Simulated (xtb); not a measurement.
# GFN1-xTB (ALPB octanol) run of CH4ClNOSi (SMILES N[Si]1(Cl)CO1)


Program for the calculation: xtb 6.7.1 later snapshot.

1 further run of the same task is left out (it didn't finish).

## Step 1: The structure to begin with

The species is CH4ClNOSi (9 atoms), meant as a singlet with charge 0. SMILES: `N[Si]1(Cl)CO1`. The shape is that of a GFN2-xTB optimisation. This is one conformer, not always the lowest. The run starts from this shape.

Bond lengths: N1–Si2 1.707 Å, Si2–Cl3 1.992 Å, Si2–C4 1.843 Å, Si2–O5 1.636 Å, C4–O5 1.497 Å, N1–H6 1.006 Å, N1–H7 1.005 Å, C4–H8 1.081 Å, C4–H9 1.081 Å. Some angles: N1–Si2–Cl3 110.2°, N1–Si2–C4 125.5°, N1–Si2–O5 116.3°, Cl3–Si2–C4 121.5°, Cl3–Si2–O5 119.6°, C4–Si2–O5 50.5°, Si2–C4–O5 57.6°, Si2–O5–C4 71.9°, Si2–N1–H6 120.0°, Si2–N1–H7 120.9°.

## Step 2: An optimisation with harmonic vibrations at GFN1-xTB (ALPB octanol)

File input.xyz:

```xyz
9
CH4ClNOSi
N      0.630040     0.844530    -1.331870
Si     0.067720    -0.423100    -0.336440
Cl     0.671500    -2.180500    -1.055440
C     -0.509350    -0.240760     1.404640
O     -1.454270    -0.267080     0.244340
H      0.250200     1.770080    -1.230340
H      1.579110     0.858410    -1.663130
H     -0.548780     0.716860     1.904070
H     -0.686180    -1.078440     2.064180
```

The run is started by

```console
$ xtb input.xyz --ohess --alpb octanol --gfn 1 -P 1 > out.txt 2> xtb.err
```

The program printed:

```text
* xtb version 6.7.1
[...]
      * Solvation model:               ALPB
        Solvent                        octanol
[...]
        Solvent mass                       1.3023E+02 g/mol
[...]
          :  # basis functions                  40          :
[...]
          :  # electrons                        30          :
[...]
          :  Hamiltonian                  GFN1-xTB          :
[...]
          :  net charge                          0          :
          :  unpaired electrons                  0          :
[...]
   *** convergence criteria satisfied after 10 iterations ***
[...]
   *** GEOMETRY OPTIMIZATION CONVERGED AFTER 9 ITERATIONS ***
[...]
   *** convergence criteria satisfied after 3 iterations ***
[...]
         ::                     SUMMARY                     ::
         :::::::::::::::::::::::::::::::::::::::::::::::::::::
         :: total energy             -18.399558035817 Eh    ::
         :: w/o Gsasa/hb/shift       -18.391403981495 Eh    ::
         :: gradient norm              0.000976009360 Eh/a0 ::
         :: HOMO-LUMO gap              5.719793621721 eV    ::
         ::.................................................::
         :: SCC energy               -18.537834603864 Eh    ::
         :: -> electrostatic           0.066098578873 Eh    ::
         :: -> Gsolv                  -0.014991058532 Eh    ::
         ::    -> Gelec               -0.006837004210 Eh    ::
         ::    -> Gsasa               -0.005244656758 Eh    ::
         ::    -> Ghb                 -0.006092405108 Eh    ::
         ::    -> Gshift               0.003183007543 Eh    ::
         :: repulsion energy           0.141424336065 Eh    ::
         :: dispersion energy         -0.003147768019 Eh    ::
         :: halogen bond corr.         0.000000000000 Eh    ::
[...]
        15        2.0000           -0.4023495             -10.9485 (HOMO)
        16                         -0.1921510              -5.2287 (LUMO)
[...]
          | TOTAL ENERGY              -18.399558038248 Eh   |
          | TOTAL ENTHALPY            -18.334751722962 Eh   |
          | TOTAL FREE ENERGY         -18.372646048261 Eh   |
          | GRADIENT NORM               0.000976013656 Eh/α |
[...]
```

Standard error:

```text
normal termination of xtb
```

It also wrote xtbopt.xyz:

```text
9
 energy: -18.399558035817 gnorm: 0.000976009360 xtb: 6.7.1
N            0.67159444302799        0.86588365617320       -1.25573760797468
Si           0.07835103725950       -0.42937456213898       -0.32137651820072
Cl           0.70385140149937       -2.18360785778577       -1.05272377129164
C           -0.48686118215304       -0.24648739442686        1.41671919332565
O           -1.46657311549245       -0.28803192758553        0.21968121708142
H            0.33356917129523        1.80853597843365       -1.21168764145680
H            1.49411118481660        0.83892697388107       -1.82494047812377
H           -0.60924313907066        0.70354365272766        1.93692557668611
H           -0.71880980114763       -1.06938851920862        2.09315002998934
```

Run time: 0.36 s. Hardware: 1 thread of Arm Neoverse V2, shared host.

## Step 3: CH3ClNOSi: an optimisation with harmonic vibrations at GFN1-xTB (ALPB octanol)

File .CHRG:

```
0
```

File .UHF:

```
1
```

File input.xyz:

```xyz
8

N      0.63004     0.84453    -1.33187
Si     0.06772    -0.42310    -0.33644
Cl     0.67150    -2.18050    -1.05544
C     -0.50935    -0.24076     1.40464
O     -1.45427    -0.26708     0.24434
H      0.25020     1.77008    -1.23034
H      1.57911     0.85841    -1.66313
H     -0.54878     0.71686     1.90407
```

The run is started by

```console
$ xtb input.xyz --gfn 1 --ohess --alpb octanol --parallel 1 > run.log
```

The program printed:

```text
* xtb version 6.7.1
[...]
      * Solvation model:               ALPB
        Solvent                        octanol
[...]
        Solvent mass                       1.3023E+02 g/mol
[...]
          :  # basis functions                  38          :
[...]
          :  # electrons                        29          :
[...]
          :  Hamiltonian                  GFN1-xTB          :
[...]
          :  net charge                          0          :
          :  unpaired electrons                  1          :
[...]
   *** convergence criteria satisfied after 11 iterations ***
[...]
   *** GEOMETRY OPTIMIZATION CONVERGED AFTER 14 ITERATIONS ***
[...]
   *** convergence criteria satisfied after 3 iterations ***
[...]
         ::                     SUMMARY                     ::
         :::::::::::::::::::::::::::::::::::::::::::::::::::::
         :: total energy             -17.782468242488 Eh    ::
         :: w/o Gsasa/hb/shift       -17.774032227773 Eh    ::
         :: gradient norm              0.000603133070 Eh/a0 ::
         :: HOMO-LUMO gap              3.567029729310 eV    ::
         ::.................................................::
         :: SCC energy               -17.911974038864 Eh    ::
         :: -> electrostatic           0.061048603149 Eh    ::
         :: -> Gsolv                  -0.015100199497 Eh    ::
         ::    -> Gelec               -0.006664184782 Eh    ::
         ::    -> Gsasa               -0.005534276940 Eh    ::
         ::    -> Ghb                 -0.006084745318 Eh    ::
         ::    -> Gshift               0.003183007543 Eh    ::
         :: repulsion energy           0.132365396284 Eh    ::
         :: dispersion energy         -0.002859599908 Eh    ::
         :: halogen bond corr.         0.000000000000 Eh    ::
[...]
        15        1.0000           -0.3247057              -8.8357 (HOMO)
        16                         -0.1936198              -5.2687 (LUMO)
[...]
          | TOTAL ENERGY              -17.782468241933 Eh   |
          | TOTAL ENTHALPY            -17.730438487195 Eh   |
          | TOTAL FREE ENERGY         -17.768637589517 Eh   |
          | GRADIENT NORM               0.000603131697 Eh/α |
[...]
```

Standard error:

```text
normal termination of xtb
```

It also wrote vibspectrum:

```text
$vibrational spectrum
#  mode     symmetry     wave number   IR intensity    selection rules
#                         cm**(-1)      (km*mol⁻¹)        IR
     1                      -0.00         0.00000          -
     2                      -0.00         0.00000          -
     3                      -0.00         0.00000          -
     4                       0.00         0.00000          -
     5                       0.00         0.00000          -
     6                       0.00         0.00000          -
     7        a            157.30         1.72906         YES
     8        a            195.88        21.87166         YES
     9        a            217.67         6.44014         YES
    10        a            234.16        50.24461         YES
    11        a            318.99         4.73040         YES
    12        a            337.80        62.33408         YES
    13        a            526.12        82.22749         YES
    14        a            538.79       254.88418         YES
    15        a            623.19        40.02121         YES
    16        a            675.08       317.42782         YES
    17        a            791.03       252.69973         YES
    18        a            879.14       191.64593         YES
    19        a           1092.64       228.00806         YES
    20        a           1119.03        19.35766         YES
    21        a           1502.21       146.72043         YES
    22        a           3139.35        34.13060         YES
    23        a           3534.38        17.24116         YES
    24        a           3595.25         3.99011         YES
$end
```

It also wrote xtbopt.xyz:

```text
8
 energy: -17.782468242488 gnorm: 0.000603133070 xtb: 6.7.1
N            0.69154790635888        0.86476412588115       -1.34601978919435
Si           0.14400961659170       -0.36386827286149       -0.29544659476228
Cl           0.73666373810177       -2.15536729248843       -0.94828192168288
C           -0.48012809610157       -0.11238250602379        1.34817625081310
O           -1.44602796218609       -0.14874996791695        0.23508801551471
H            0.41865215917818        1.82788552618893       -1.29344003346823
H            1.44110740519916        0.77317954897691       -2.00241640909740
H           -0.81965632579495        0.39297164283097        2.23816620447501
```

It took 0.32 s on 1 thread of Arm Neoverse V2, shared host.

## Step 4: The H atom: the energy at GFN1-xTB (ALPB octanol)

.CHRG is that of step 3.

.UHF is that of step 3.

File struc.xyz:

```xyz
1

H     -0.68618    -1.07844     2.06418
```

The run is started by

```console
$ xtb struc.xyz --alpb octanol --scc --gfn 1 > run.log 2> xtb.err
```

The program printed:

```text
* xtb version 6.7.1
[...]
      * Solvation model:               ALPB
        Solvent                        octanol
[...]
        Solvent mass                       1.3023E+02 g/mol
[...]
          :  # basis functions                   2          :
[...]
          :  # electrons                         1          :
[...]
          :  Hamiltonian                  GFN1-xTB          :
[...]
          :  net charge                          0          :
          :  unpaired electrons                  1          :
[...]
   *** convergence criteria satisfied after 3 iterations ***
[...]
         ::                     SUMMARY                     ::
         :::::::::::::::::::::::::::::::::::::::::::::::::::::
         :: total energy              -0.399820938032 Eh    ::
         :: w/o Gsasa/hb/shift        -0.401429474462 Eh    ::
         :: gradient norm              0.000000000000 Eh/a0 ::
         :: HOMO-LUMO gap              8.751550000000 eV    ::
         ::.................................................::
         :: SCC energy                -0.399820938032 Eh    ::
         :: -> electrostatic           0.000000000000 Eh    ::
         :: -> Gsolv                   0.001608536430 Eh    ::
         ::    -> Gelec               -0.000000000000 Eh    ::
         ::    -> Gsasa               -0.001574471113 Eh    ::
         ::    -> Ghb                 -0.000000000000 Eh    ::
         ::    -> Gshift               0.003183007543 Eh    ::
         :: repulsion energy           0.000000000000 Eh    ::
         :: dispersion energy          0.000000000000 Eh    ::
         :: halogen bond corr.         0.000000000000 Eh    ::
[...]
         1        1.0000           -0.4014295             -10.9235 (HOMO)
         2                         -0.0798159              -2.1719 (LUMO)
[...]
     #   Z sym  total        # sym  WBO       # sym  WBO       # sym  WBO
 ---------------------------------------------------------------------------
     1   1      0.000
 ---------------------------------------------------------------------------
 dipole moment from electron density (au)
     X       Y       Z
  -0.0000  -0.0000   0.0000  total (Debye):    0.000
[...]
          | TOTAL ENERGY               -0.399820938032 Eh   |
          | GRADIENT NORM               0.000000000000 Eh/α |
          | HOMO-LUMO GAP               8.751550000000 eV   |
           -------------------------------------------------
[...]
```

Standard error:

```text
normal termination of xtb
```

Run time: 0.013 s. Hardware: 1 thread of Arm Neoverse V2, shared host.

## Step 5: Outcome

At GFN1-xTB (ALPB octanol):

| quantity | value |
| --- | --- |
| run 1, GFN1-xTB: total energy at the end | -18.39956 Eh |
| run 1, GFN1-xTB: dipole moment | 4.15 D |
| run 1, GFN1-xTB: HOMO energy | -10.95 eV |
| run 1, GFN1-xTB: LUMO energy | -5.23 eV |
| run 1, GFN1-xTB: HOMO–LUMO gap | 5.72 eV |
| run 1, GFN1-xTB: dispersion energy | -8.26 kJ/mol |
| run 1, GFN1-xTB: solvent term in the energy | -39.4 kJ/mol |
| run 1, GFN1-xTB: lowest harmonic wavenumber | 157 cm⁻¹ |
| run 1, GFN1-xTB: highest harmonic wavenumber | 3593 cm⁻¹ |
| run 1, GFN1-xTB: zero-point energy | 150.6 kJ/mol |
| CH3ClNOSi: total energy at the end | -17.78247 Eh |
| CH3ClNOSi: dipole moment | 4.41 D |
| CH3ClNOSi: HOMO energy (partly filled) | -8.84 eV |
| CH3ClNOSi: LUMO energy | -5.27 eV |
| CH3ClNOSi: dispersion energy | -7.51 kJ/mol |
| CH3ClNOSi: solvent term in the energy | -39.6 kJ/mol |
| CH3ClNOSi: lowest harmonic wavenumber | 157 cm⁻¹ |
| CH3ClNOSi: highest harmonic wavenumber | 3595 cm⁻¹ |
| CH3ClNOSi: zero-point energy | 116.5 kJ/mol |
| H atom: total energy | -0.39982 Eh |
| H atom: dipole moment | 0.00 D |
| H atom: HOMO energy (partly filled) | -10.92 eV |
| H atom: solvent term in the energy | 4.2 kJ/mol |
| dissociation energy into CH3ClNOSi and H (relaxed fragments, no zero-point term) | 5.912 eV |

The method runs without spin polarisation, so open shells lack the exchange term that lowers high spin: such energies come out too high. The dissociation energy into CH3ClNOSi and H (relaxed fragments, no zero-point term) is 5.91 eV (570 kJ/mol). All 21 modes (run 1, GFN1-xTB) are real, so the shape is a minimum at this level. All 18 modes (CH3ClNOSi) are real, so the shape is a minimum at this level.
